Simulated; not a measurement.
I need vertical energies of changing the electron count of CH₆O₂Sn, SMILES C[O][SnH2][OH]. Use the program, Python API. Settings (for the species named): B3LYP, def2-SVP basis, multiplicity 1, D3BJ dispersion.

```xyz
10

C    -1.2023    0.6883   -0.5377
O    -1.0096    0.3561    0.7775
Sn    0.5757   -0.8080    0.7654
O     2.2852    0.2848    0.3494
H    -1.4520   -0.1662   -1.1985
H    -2.1505    1.3974   -0.5778
H    -0.3708    1.3185   -0.9553
H     0.4598   -2.0534   -0.4275
H     0.8040   -1.5176    2.4032
H     2.1438    0.4489   -0.5959
```

The script, `ch6o2sn.py`:
```python
# -*- coding: utf-8 -*-
"""Vertical ionisation energy of CH6O2Sn."""

import dft as az


def total_energy(molecule, charge=0, unpaired=0):
    calc = (
        molecule.calculation()
        .basis(gaussian="def2-SVP")
        .functional("b3lyp", dispersion="d3bj")
    )
    if charge:
        calc = calc.charge(charge)
    if unpaired:
        calc = calc.spin("collinear", total=unpaired)
    return calc.run(threads=1).report["free_energy_ev"]


def main():
    geometry_ang = [
        ("C", (-1.2023, 0.6883, -0.5377)),
        ("O", (-1.0096, 0.3561, 0.7775)),
        ("Sn", (0.5757, -0.808, 0.7654)),
        ("O", (2.2852, 0.2848, 0.3494)),
        ("H", (-1.452, -0.1662, -1.1985)),
        ("H", (-2.1505, 1.3974, -0.5778)),
        ("H", (-0.3708, 1.3185, -0.9553)),
        ("H", (0.4598, -2.0534, -0.4275)),
        ("H", (0.804, -1.5176, 2.4032)),
        ("H", (2.1438, 0.4489, -0.5959)),
    ]
    ch6o2sn = az.Crystal.molecule()
    for symbol, xyz in geometry_ang:
        ch6o2sn = ch6o2sn.atom(symbol, xyz)

    # total-energy differences at one geometry
    parent = total_energy(ch6o2sn, 0, 0)
    cation = total_energy(ch6o2sn, 1, 1)
    print(f"E(N)   = {parent:.5f} eV")
    print(f"E(N-1) = {cation:.5f} eV  (1 unpaired)")
    print(f"vertical ionisation energy {cation - parent:.3f} eV")


if __name__ == "__main__":
    main()
```

`python ch6o2sn.py` gives:
```text
E(N)   = -11057.68883 eV
E(N-1) = -11047.59327 eV  (1 unpaired)
vertical ionisation energy 10.096 eV
```

At this unrelaxed geometry removing an electron costs 10.10 eV.

Reading the output:
- Total energies depend on the basis set; only differences at equal settings carry meaning.
- The geometry is a force-field or estimated start, not a minimum of this method, and the basis set is short of its limit. All parts are taken at fixed geometry, without zero-point energy. At an unrelaxed start these energies can be a whole eV from those at the minimum, and a small affinity can change sign.
- def2 sets replace the cores of elements past krypton by effective core potentials.
- b3lyp holds the VWN-RPA fit, as in Gaussian; the form of ORCA and Turbomole is b3lyp5.
- Run time: 34 s on 1 thread of Arm Neoverse V1 (shared host), peak memory 0.34 GiB.
